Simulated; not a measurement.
# Sb3Mo2: what a guessed cell relaxes into, part 2 of 2

Where does this trial cell of Sb3Mo2 go when cell and atoms are let free?

DFT PBE, scalar-relativistic, plane waves, PAW. The steps go on from the part before.

**4. Spin check on a coarse mesh**

input.yaml

```yaml
crystal:
  lattice:
    - [4.7175932358, 0.0, 0.0]
    - [-2.3587966179, 4.0855555869, 0.0]
    - [0.0, 0.0, 5.6001591221]
  atoms:
    - { symbol: Sb, position: [0.0, 0.0, 0.0] }
    - { symbol: Sb, position: [0.3333333333, 0.6666666667, 0.6472751021] }
    - { symbol: Sb, position: [0.6666666667, 0.3333333333, 0.3527248979] }
    - { symbol: Mo, position: [0.3333333333, 0.6666666667, 0.1407253893], spin: 1.0 }
    - { symbol: Mo, position: [0.6666666667, 0.3333333333, 0.8592746107], spin: 1.0 }
basis:
  ecutwfc: 420
kpoints:
  mp_grid: { grid: [6, 6, 4] }
hamiltonian:
  xc: pbe
scf:
  occupations: { method: gaussian, width: 0.1 }
  lower_state_search: "off"
output:
  forces: true
  stress: true
  eigenvalues: true
  populations: true
magnetization:
  spin_polarized: true
```

Run with:

```bash
dft run input.yaml --threads 1 --pin off --max-ram 2560MiB --backend cpu --events-out ev --progress --plain --runs-dir out
```

Standard output, cut to the lines that bear on the results:

```text
[...]
SCF converged after 18 iterations
Magnetization: 0.0000 μB (36.5000 up, 36.5000 down)
Absolute magnetization: 0.0000 μB (∫|ρ↑−ρ↓|, with the PAW one-centre terms)
Spin contamination: 0.0000 ħ² per cell (⟨S²⟩ above its minimum at these occupations)
Per-site moments (μB) at R_I (Å): [(-1.291948008299646e-7, 1.169613128367117), (2.1505611529768945e-7, 1.1399025524559523), (2.1505611532448025e-7, 1.1399025524559523), (1.2841749941794666e-6, 1.1399025524559523), (1.2841749942166008e-6, 1.1399025524559523)]
Free energy (F): -29364.003044 eV
[...]
E sigma→0 (E₀):  -29363.992041 eV
Entropy (-TS):   -0.022006 eV (-4.401 meV/atom)
Fermi energy:    14.854502 eV
[...]
--- Forces (eV/Å), atoms counted from 1 ---
  atom   1  Sb    -0.00000000     0.00000000     0.00000000
  atom   2  Sb     0.00000000    -0.00000000     0.00172341
  atom   3  Sb    -0.00000000     0.00000000    -0.00172341
  atom   4  Mo     0.00000000    -0.00000000     0.00029477
  atom   5  Mo    -0.00000000     0.00000000    -0.00029477
[...]
--- Stress (GPa, compression-positive) ---
        0.029740      -0.000000       0.000000
       -0.000000       0.029740      -0.000000
        0.000000      -0.000000       0.010606
  P = ⅓ Tr σ = 0.0234 GPa (0.234 kbar)
--- Band table (eV; the first three rows and the last of 48) ---
[...]
--- Löwdin populations: 5 sites ---
  site symbol       q [e]    m [muB]
     0     Sb     14.8169    -0.0000
     1     Sb     14.7427     0.0000
     2     Sb     14.7427     0.0000
     3     Mo     14.1891     0.0000
     4     Mo     14.1891     0.0000
  spilling = 0.004377 (of n_electrons = 73.000000)
```

It took 21 s on 1 thread of AMD EPYC 7B13 (Zen 3), shared host; peak memory 0.53 GiB.

Site by site:

```tsv
atom	Löwdin electrons
Sb1	14.82
Sb2	14.74
Sb3	14.74
Mo4	14.19
Mo5	14.19
```

The Löwdin counts miss 0.32 of the 73 electrons, which the atomic orbitals do not span, so they are no charges.

The same cell is solved with trial moments on Mo. The largest site moment that stays is 0.00 μB and the cell's total 0.00 μB. The workflow keeps spin only above 0.25 μB on a site, so the next run goes without spin.

**5. Final relaxation**

The end of the coarse run is made exact in the group found at a tolerance of 0.06 Å and reduced to its primitive cell.

input.yaml

```yaml
crystal:
  lattice:
    - [4.7175932358, 0.0, 0.0]
    - [-2.3587966179, 4.0855555869, 0.0]
    - [0.0, 0.0, 5.6001591221]
  atoms:
    - { symbol: Sb, position: [0.0, 0.0, 0.0] }
    - { symbol: Sb, position: [0.3333333333, 0.6666666667, 0.6472751021] }
    - { symbol: Sb, position: [0.6666666667, 0.3333333333, 0.3527248979] }
    - { symbol: Mo, position: [0.3333333333, 0.6666666667, 0.1407253893] }
    - { symbol: Mo, position: [0.6666666667, 0.3333333333, 0.8592746107] }
basis:
  ecutwfc: 420
kpoints:
  mp_grid: { grid: [12, 12, 8] }
hamiltonian:
  xc: pbe
scf:
  occupations: { method: gaussian, width: 0.1 }
output:
  forces: true
  stress: true
  eigenvalues: true
relax:
  adjacent_minimum: "off"
  f_tol: 0.01
  max_steps: 80
  cell: { stress_tol: 0.05 }
```

Run with:

```bash
dft run input.yaml --threads 1 --pin off --max-ram 2560MiB --backend cpu --events-out ev --progress --plain --runs-dir out
```

Standard output:

```text
Warning: RAYON_NUM_THREADS=1 ignored (pool sized by the plan → 1); use --threads N
[... 9 set-up lines as earlier in the session ...]
Crystal: 5 atoms, lattice volume = 107.937 Å³
Basis set: ecut = 420 eV, 2089 PW (Γ), exchange–correlation on 64×64×80 points (8 copies of the dense FFT grid, shifted against one another)
Bands: 44, of which v1, the nominal top of the filled ones, is band 37 counted from 1 (36 counted from 0)
[... 1 set-up line as earlier in the session ...]
Space group: P-3m1 (ITA 164), of the structure as read, at distance tolerance 4.8e-5 Å
k-points: 131 of 1152
[... 8 set-up lines as earlier in the session ...]
SCF iter   1: F=—  HF=-29364.003521 eV  |F-HF|=—  |Δ(HF+E_count)|=         —  Δρ=5.24e-3  dr2=2.67e-2  ethr=1.77e-3  ⟨swp⟩=6.9  Hψ=21797  notcnv=0
preconditioner: auto → LDOS  [metal: Δε(μ)=0.004 eV  Ē_g=6.341 eV  σ=0.100 eV  W_gap=0.02  n_scr=22 (ndim 8)  ℏωp=18.6 eV  f_vac=0.021  D(μ)=4.24/eV (n_scr^D=28)  β→1.0]
SCF iter   2: F=—  HF=-29364.004839 eV  |F-HF|=—  |Δ(HF+E_count)|=   1.32e-3  Δρ=1.72e-3  dr2=4.62e-3  ethr=3.65e-5  ⟨swp⟩=2.3  Hψ=9674  notcnv=0  defer=1
SCF iter   3: F=—  HF=-29364.003890 eV  |F-HF|=—  |Δ(HF+E_count)|=   9.49e-4  Δρ=4.30e-4  dr2=2.33e-4  ethr=6.33e-6  ⟨swp⟩=2.6  Hψ=10482  notcnv=0  defer=1
SCF iter   4: F=—  HF=-29364.003850 eV  |F-HF|=—  |Δ(HF+E_count)|=   4.01e-5  Δρ=6.93e-5  dr2=6.53e-6  ethr=3.19e-7  ⟨swp⟩=2.9  Hψ=10177  notcnv=0  defer=1
SCF iter   5: F=—  HF=-29364.003851 eV  |F-HF|=—  |Δ(HF+E_count)|=   8.37e-7  Δρ=1.73e-5  dr2=3.05e-7  ethr=8.95e-9  ⟨swp⟩=2.7  Hψ=10485  notcnv=0  defer=1
SCF iter   6: F=-29364.003851 eV  HF=-29364.003851 eV  |F-HF|=3.82e-10  |Δ(HF+E_count)|=   1.33e-8  Δρ=3.36e-6  dr2=1.52e-8  ethr=1.37e-10  ⟨swp⟩=9.6  Hψ=26119  notcnv=0
SCF 1 converged in 6 iterations: F = -29364.003851 eV  dr2 = 1.52e-8
relax step   1: F+E_penalty+E_count = -29364.00385113 eV  Δ(F+E_penalty+E_count) = +0.000e0 eV  max|allowed force component| = 1.150e-1 eV/Å  Δτ_max = 0.0000 Å  P = +0.198 GPa  Ω = 107.937 Å³  (6 SCF iters, dr2 threshold 1.00e-7 eV, accepted)
Crystal: 5 atoms, lattice volume = 108.425 Å³
[... 2 set-up lines as earlier in the session ...]
iter 1 solved again at ethr=6.31e-6 eV; its pass at ethr=3.10e-3 eV (dr2=4.61e-3 eV) is discarded
SCF iter   1: F=—  HF=-29364.000000 eV  |F-HF|=—  |Δ(HF+E_count)|=         —  Δρ=2.35e-3  dr2=5.06e-3  ethr=6.31e-6  ⟨swp⟩=2.2  Hψ=25527  notcnv=0
preconditioner: auto → LDOS  [metal: Δε(μ)=0.003 eV  Ē_g=6.303 eV  σ=0.100 eV  W_gap=0.02  n_scr=22 (ndim 8)  ℏωp=18.5 eV  f_vac=0.022  D(μ)=4.18/eV (n_scr^D=22)  β→1.0]
SCF iter   2: F=—  HF=-29363.999308 eV  |F-HF|=—  |Δ(HF+E_count)|=   6.92e-4  Δρ=1.02e-3  dr2=1.09e-3  ethr=6.31e-6  ⟨swp⟩=2.0  Hψ=10307  notcnv=0
SCF iter   3: F=—  HF=-29363.998902 eV  |F-HF|=—  |Δ(HF+E_count)|=   4.07e-4  Δρ=2.63e-4  dr2=7.41e-5  ethr=1.49e-6  ⟨swp⟩=2.0  Hψ=10300  notcnv=0
SCF iter   4: F=—  HF=-29363.998875 eV  |F-HF|=—  |Δ(HF+E_count)|=   2.67e-5  Δρ=6.23e-5  dr2=4.27e-6  ethr=1.01e-7  ⟨swp⟩=2.0  Hψ=9387  notcnv=0
SCF iter   5: F=-29363.998874 eV  HF=-29363.998874 eV  |F-HF|=2.69e-7  |Δ(HF+E_count)|=   7.77e-7  Δρ=1.55e-5  dr2=4.67e-7  ethr=6.85e-10  ⟨swp⟩=7.1  Hψ=26578  notcnv=0
SCF 2 converged in 5 iterations: F = -29363.998874 eV  dr2 = 4.67e-7
relax step   2: F+E_penalty+E_count = -29363.99887396 eV  Δ(F+E_penalty+E_count) = +4.977e-3 eV  max|allowed force component| = 2.473e-1 eV/Å  Δτ_max = 0.0321 Å  P = -0.125 GPa  Ω = 108.425 Å³  energy of the carried Pulay correction = -1.446e-4 eV  (5 SCF iters, dr2 threshold 5.00e-7 eV, rejected (line search))
Crystal: 5 atoms, lattice volume = 108.205 Å³
iter 1 solved again at ethr=3.09e-6 eV; its pass at ethr=3.10e-3 eV (dr2=2.26e-3 eV) is discarded
SCF iter   1: F=—  HF=-29364.005695 eV  |F-HF|=—  |Δ(HF+E_count)|=         —  Δρ=1.65e-3  dr2=2.48e-3  ethr=3.09e-6  ⟨swp⟩=2.2  Hψ=25430  notcnv=0
preconditioner: auto → LDOS  [metal: Δε(μ)=0.002 eV  Ē_g=6.313 eV  σ=0.100 eV  W_gap=0.01  n_scr=22 (ndim 8)  ℏωp=18.5 eV  f_vac=0.021  D(μ)=4.18/eV (n_scr^D=22)  β→1.0]
SCF iter   2: F=—  HF=-29364.005360 eV  |F-HF|=—  |Δ(HF+E_count)|=   3.34e-4  Δρ=7.05e-4  dr2=5.31e-4  ethr=3.09e-6  ⟨swp⟩=2.0  Hψ=10306  notcnv=0
SCF iter   3: F=—  HF=-29364.005167 eV  |F-HF|=—  |Δ(HF+E_count)|=   1.93e-4  Δρ=1.81e-4  dr2=3.55e-5  ethr=7.27e-7  ⟨swp⟩=2.0  Hψ=10296  notcnv=0
SCF iter   4: F=—  HF=-29364.005155 eV  |F-HF|=—  |Δ(HF+E_count)|=   1.26e-5  Δρ=4.23e-5  dr2=1.89e-6  ethr=4.87e-8  ⟨swp⟩=2.0  Hψ=9389  notcnv=0
SCF iter   5: F=—  HF=-29364.005154 eV  |F-HF|=—  |Δ(HF+E_count)|=   8.81e-7  Δρ=1.05e-5  dr2=2.17e-7  ethr=2.60e-9  ⟨swp⟩=2.0  Hψ=10301  notcnv=0
SCF iter   6: F=—  HF=-29364.005154 eV  |F-HF|=—  |Δ(HF+E_count)|=   1.01e-8  Δρ=3.35e-6  dr2=8.39e-9  ethr=2.97e-10  ⟨swp⟩=2.0  Hψ=7165  notcnv=0
SCF iter   7: F=—  HF=-29364.005154 eV  |F-HF|=—  |Δ(HF+E_count)|=   5.16e-9  Δρ=7.08e-7  dr2=4.55e-10  ethr=1.15e-11  ⟨swp⟩=2.4  Hψ=8837  notcnv=0
SCF iter   8: F=-29364.005154 eV  HF=-29364.005154 eV  |F-HF|=2.91e-11  |Δ(HF+E_count)|=  1.75e-10  Δρ=1.45e-7  dr2=1.84e-11  ethr=1.00e-12  ⟨swp⟩=5.1  Hψ=22267  notcnv=0
SCF 3 converged in 8 iterations: F = -29364.005154 eV  dr2 = 1.84e-11
relax step   3: F+E_penalty+E_count = -29364.00515366 eV  Δ(F+E_penalty+E_count) = -1.303e-3 eV  max|allowed force component| = 3.048e-3 eV/Å  Δτ_max = 0.0098 Å  P = -0.034 GPa  Ω = 108.205 Å³  energy of the carried Pulay correction = -7.943e-5 eV  (8 SCF iters, accepted)
Crystal: 5 atoms, lattice volume = 108.163 Å³
iter 1 solved again at ethr=1.36e-9 eV; its pass at ethr=3.10e-3 eV (dr2=9.90e-7 eV) is discarded
SCF iter   1: F=—  HF=-29364.005180 eV  |F-HF|=—  |Δ(HF+E_count)|=         —  Δρ=3.91e-5  dr2=1.52e-6  ethr=1.36e-9  ⟨swp⟩=3.0  Hψ=27303  notcnv=0
preconditioner: auto → LDOS  [metal: Δε(μ)=0.002 eV  Ē_g=6.316 eV  σ=0.100 eV  W_gap=0.01  n_scr=22 (ndim 8)  ℏωp=18.6 eV  f_vac=0.022  D(μ)=4.17/eV (n_scr^D=22)  β→1.0]
SCF iter   2: F=—  HF=-29364.005178 eV  |F-HF|=—  |Δ(HF+E_count)|=   1.83e-6  Δρ=1.88e-5  dr2=3.43e-7  ethr=1.36e-9  ⟨swp⟩=2.1  Hψ=10450  notcnv=0
SCF iter   3: F=—  HF=-29364.005178 eV  |F-HF|=—  |Δ(HF+E_count)|=   9.60e-8  Δρ=4.57e-6  dr2=2.51e-8  ethr=4.69e-10  ⟨swp⟩=2.0  Hψ=10523  notcnv=0
SCF iter   4: F=-29364.005178 eV  HF=-29364.005178 eV  |F-HF|=7.97e-10  |Δ(HF+E_count)|=   4.86e-9  Δρ=1.10e-6  dr2=1.68e-9  ethr=1.06e-11  ⟨swp⟩=4.5  Hψ=19007  notcnv=0
SCF 4 converged in 4 iterations: F = -29364.005178 eV  dr2 = 1.68e-9
relax step   4: F+E_penalty+E_count = -29364.00517769 eV  Δ(F+E_penalty+E_count) = -2.404e-5 eV  max|allowed force component| = 2.236e-3 eV/Å  Δτ_max = 0.0003 Å  P = +0.011 GPa  Ω = 108.163 Å³  energy of the carried Pulay correction = -6.695e-5 eV  (4 SCF iters, dr2 threshold 7.75e-9 eV, accepted)
[... 1 set-up line as earlier in the session ...]
iter 1 solved again at ethr=5.71e-8 eV; its pass at ethr=3.10e-3 eV (dr2=4.17e-5 eV) is discarded
SCF iter   1: F=—  HF=-29364.005240 eV  |F-HF|=—  |Δ(HF+E_count)|=         —  Δρ=1.84e-5  dr2=1.06e-8  ethr=5.71e-8  ⟨swp⟩=3.8  Hψ=39054  notcnv=0
SCF iter   2: F=—  HF=-29364.005243 eV  |F-HF|=—  |Δ(HF+E_count)|=   2.66e-6  Δρ=1.09e-6  dr2=2.41e-9  ethr=1.45e-11  ⟨swp⟩=3.0  Hψ=12004  notcnv=0
SCF iter   3: F=—  HF=-29364.005243 eV  |F-HF|=—  |Δ(HF+E_count)|=  5.28e-10  Δρ=7.30e-7  dr2=1.11e-9  ethr=3.31e-12  ⟨swp⟩=2.0  Hψ=10163  notcnv=0
SCF iter   4: F=—  HF=-29364.005243 eV  |F-HF|=—  |Δ(HF+E_count)|=  6.18e-11  Δρ=2.69e-7  dr2=1.41e-10  ethr=1.53e-12  ⟨swp⟩=2.2  Hψ=8872  notcnv=0
SCF iter   5: F=-29364.005243 eV  HF=-29364.005243 eV  |F-HF|=0.00e0  |Δ(HF+E_count)|=  4.00e-11  Δρ=7.27e-8  dr2=1.02e-11  ethr=1.00e-12  ⟨swp⟩=5.8  Hψ=20997  notcnv=0
SCF 5 converged in 5 iterations: F = -29364.005243 eV  dr2 = 1.02e-11
relax step   5: F+E_penalty+E_count = -29364.00524285 eV  Δ(F+E_penalty+E_count) = -6.516e-5 eV  max|allowed force component| = 2.228e-3 eV/Å  Δτ_max = 0.0000 Å  P = +0.010 GPa  Ω = 108.163 Å³  stress off target by 3.09e-2 GPa  SCF on the basis re-selected at this cell (its energy is not comparable with the rows above)  (5 SCF iters)
basis re-selected at this cell: Δ(F+E_penalty+E_count) = -6.516e-5 eV, ΔP = -0.000 GPa vs the last step (what re-selecting the basis moved, of the pressure what is left beyond the Pulay correction that the steps carried, after the strain that the cell walked since its last selection, with what the two solves' SCF thresholds leave and, on support functions, any second-order correction that the steps lacked; it is no measure of the basis error at this ecutwfc). This SCF's stress stands 3.09e-2 GPa from its target on what of the cell is left free (relax.cell.stress_tol is 5.00e-2 GPa) and its largest allowed force component is 2.23e-3 eV/Å (relax.f_tol is 1.00e-2 eV/Å): within both
SCF converged after 5 iterations
Free energy (F): -29364.005243 eV
Harris-Foulkes:  -29364.005243 eV  (|F-HF|=0.00e0)
Internal energy: -29363.984373 eV  (E = F + TS)
E sigma→0 (E₀):  -29363.994808 eV
Entropy (-TS):   -0.020870 eV (-4.174 meV/atom)
Fermi energy:    14.851829 eV
--- Per-component energies (eV) ---
  E_band       = -568.730045
  E_kinetic    = 1509.137892
  E_local      = -6397.807648  (includes V_loc(G=0)·N_el)
  E_nonlocal   = 1380.204392
  E_hartree    = 2734.687358
  E_xc         = -783.299990
  E_vxc        = -748.479965  (∫ρ·V_xc dr)
  E_paw        = -20134.793375  (= ΣΔE_a)
  E_vpaw       = -1781.159535  (= ΣTr[D̂ρ^β])
  E_aug_tail   = 0.000081  (compensation charges beyond the density's cutoff)
  E_ewald      = -7672.113083
  E_smearing   = -0.020870  (= −TS)
  E_closure    = -0.000000  (closes the sum)
  Σ components = -29364.005243   (vs F -29364.005243, Δ=0.00e0)
--- Forces (eV/Å), atoms counted from 1 ---
  atom   1  Sb     0.00000000    -0.00000000     0.00000000
  atom   2  Sb    -0.00000000     0.00000000     0.00010525
  atom   3  Sb     0.00000000    -0.00000000    -0.00010525
  atom   4  Mo    -0.00000000     0.00000000     0.00222816
  atom   5  Mo     0.00000000    -0.00000000    -0.00222816
  max |Σ_I F_I| component: 4.63e-18 eV/Å
--- Stress (GPa, compression-positive) ---
       -0.000275      -0.000000       0.000000
        0.000000      -0.000275       0.000000
        0.000000       0.000000       0.030892
  P = ⅓ Tr σ = 0.0101 GPa (0.101 kbar)
--- Band table (eV; the first three rows and the last of 131) ---
  k-point 0: bands = ["-45.9571", "-45.9244", "-20.1377", "-20.1335", "-20.1335", "-20.0665", "-19.9995", "-19.9995", "-14.4043", "-14.4043", "-14.3734", "-14.3734", "-14.3382", "-14.3183", "-14.3183", "-14.3075", "-14.2799", "-14.2799", "-14.2668", "-14.2474", "-14.2474", "-14.2044", "-14.2044", "2.3256", "5.8173", "5.9834", "10.0868", "10.0868", "11.6074", "11.6074", "12.6787", "12.9131", "12.9131", "12.9677", "14.6941", "14.6941", "14.9658", "15.8919", "16.2638", "16.4089", "16.4089", "16.4635", "16.4635", "18.8723"]
  k-point 1: bands = ["-45.9571", "-45.9244", "-20.1392", "-20.1336", "-20.1336", "-20.0680", "-19.9995", "-19.9995", "-14.4031", "-14.4031", "-14.3733", "-14.3733", "-14.3347", "-14.3183", "-14.3183", "-14.3054", "-14.2837", "-14.2837", "-14.2670", "-14.2453", "-14.2453", "-14.2037", "-14.2037", "2.4020", "5.2512", "6.5704", "10.0356", "10.0356", "11.6663", "11.6663", "12.4248", "12.6018", "12.9021", "12.9021", "14.7150", "14.7150", "15.4429", "15.4899", "16.1978", "16.1978", "16.6358", "16.7738", "16.7738", "18.8293"]
  k-point 2: bands = ["-45.9570", "-45.9243", "-20.1427", "-20.1339", "-20.1339", "-20.0718", "-19.9995", "-19.9995", "-14.3999", "-14.3999", "-14.3733", "-14.3733", "-14.3260", "-14.3181", "-14.3181", "-14.3001", "-14.2918", "-14.2918", "-14.2676", "-14.2416", "-14.2416", "-14.2020", "-14.2020", "2.6264", "4.6239", "7.2663", "9.9259", "9.9259", "11.4269", "11.7874", "11.7874", "12.4540", "12.8945", "12.8945", "14.7012", "14.7012", "14.8908", "16.2079", "16.2079", "16.4459", "17.0363", "17.0932", "17.0932", "18.6748"]
  k-point 130: bands = ["-45.9405", "-45.9405", "-20.1626", "-20.1626", "-20.1574", "-20.0160", "-20.0160", "-19.9776", "-14.4023", "-14.3705", "-14.3705", "-14.3467", "-14.3357", "-14.3256", "-14.3256", "-14.2975", "-14.2975", "-14.2787", "-14.2691", "-14.2502", "-14.2502", "-14.2149", "-14.2149", "4.9208", "5.1033", "5.1033", "8.8793", "8.8793", "9.2821", "11.5780", "11.5780", "13.0626", "13.5064", "13.9393", "14.0793", "14.0793", "15.1740", "15.1740", "16.2796", "16.2796", "17.0170", "17.3820", "18.0412", "20.2188"]
--- Relaxed structure (4 steps of the walk, 3 accepted, 1 SCFs on fresh bases) ---
  F+E_penalty+E_count = -29364.00524285 eV   max|allowed force component| = 2.228e-3 eV/Å   (the final SCF, on the basis selected at the relaxed cell)
  cell:  # Å, volume = 108.1627 Å³
    - [4.717559353670613, -2.981652380903969e-35, -8.269115936373674e-34]
    - [-2.3587796768353066, 4.085526244139649, -2.0654434420138215e-33]
    - [-1.1326268761410181e-33, -3.548897545241857e-33, 5.611928430755885]
  atoms:
    - { symbol: Sb, position: [-4.249017939567012e-35, 6.874579909185479e-36, -1.4329428729882773e-36] }
    - { symbol: Sb, position: [0.33333333333333337, 0.6666666666666667, 0.6467911913228117] }
    - { symbol: Sb, position: [0.6666666666666667, 0.33333333333333337, 0.3532088086771885] }
    - { symbol: Mo, position: [0.33333333333333337, 0.6666666666666667, 0.13902474549359273] }
    - { symbol: Mo, position: [0.6666666666666667, 0.33333333333333337, 0.8609752545064073] }
```

It took 2.1 min on 1 thread of AMD EPYC 7B13 (Zen 3), shared host; peak memory 0.76 GiB.

Relaxation path:

| step | energy from step 1 (eV/cell) | largest force component (eV/Å) | pressure (GPa) | volume (Å³) |
| --- | --- | --- | --- | --- |
| 1 | 0.0000 | 0.1150 | 0.20 | 107.94 |
| 2 | 0.0050 | 0.2473 | -0.13 | 108.42 |
| 3 | -0.0013 | 0.0030 | -0.03 | 108.20 |
| 4 | -0.0013 | 0.0022 | 0.01 | 108.16 |
| 5 | -0.0014 | 0.0022 | 0.01 | 108.16 |

Step 1 is the start. Step 5 repeats the geometry before it on a plane-wave basis chosen anew for that cell, so its energy need not be comparable with the rows above. Step 2 was tried and not accepted.

|  | before | after | change |
| --- | --- | --- | --- |
| a (Å) | 4.718 | 4.718 | 0.0 % |
| b (Å) | 4.718 | 4.718 | 0.0 % |
| c (Å) | 5.600 | 5.612 | +0.2 % |
| volume (Å³/atom) | 21.59 | 21.63 | +0.2 % |
| shortest distance (Å) | 2.763 | 2.762 | 0.0 % |
| space group (0.01 Å) | P-3m1 | P-3m1 | same |

Forces and stress were held to the start's 12 operations: a distortion of lower symmetry was not tested.

**6. The same system, input altered**

Edit input.yaml of step 5 so:

```diff
@@ -19,6 +19,7 @@
   occupations: { method: gaussian, width: 0.1 }
+  max_iter: [1, 2]
 output:
   forces: true
+  eigenvalues: true
   stress: true
-  eigenvalues: true
 relax:
```

Run with:

```bash
dft run input.yaml --threads 1 --pin off --max-ram 2560MiB --backend cpu --events-out ev --progress --plain --runs-dir out
```

Standard output:

```text
Error: YAML parse error: error: line 20 column 13: expected string scalar
  --> <input>:20:13
   |
18 | scf:
19 |   occupations: { method: gaussian, width: 0.1 }
20 |   max_iter: [1, 2]
   |             ^ expected string scalar
21 | output:
22 |   forces: true
   |
```

Wall time 0.03 s (1 thread of AMD EPYC 7B13 (Zen 3), shared host); peak memory 0.029 GiB.

**7. Diagnosis**

Nothing was computed: the input was turned down at the start. It says: «line 20 column 13: expected string scalar»

In the input, scf.max_iter is [1, 2]. The key wants another kind of value (number, word, list or true/false) than the one typed.

Remedy: delete scf.max_iter (the default then holds).

**8. What came out**

What follows sums up all 2 parts. Changes of volume or cell count from the first structure of part 1.

| quantity | value |
| --- | --- |
| symmetry at the end (tolerance 0.05 Å) | space group P-3m1 (No. 164) |
| conventional cell | a = 4.718 Å, b = 4.718 Å, c = 5.612 Å, α = 90.00°, β = 90.00°, γ = 120.00° |
| volume | 21.63 Å³/atom |
| energy over the elements | +0.30 eV/atom |
| gap on the mesh | none (metal) |

In words: The space group P-3m1 (No. 164) is kept, and the volume per atom shrinks by 5.6 % from the first guess. The formation energy is positive, so the separate elements lie lower. No finished test with a distortion of lower symmetry is shown, so the end may be a saddle point. The runs treat Sb without spin-orbit coupling. Other magnetic orders were not searched.
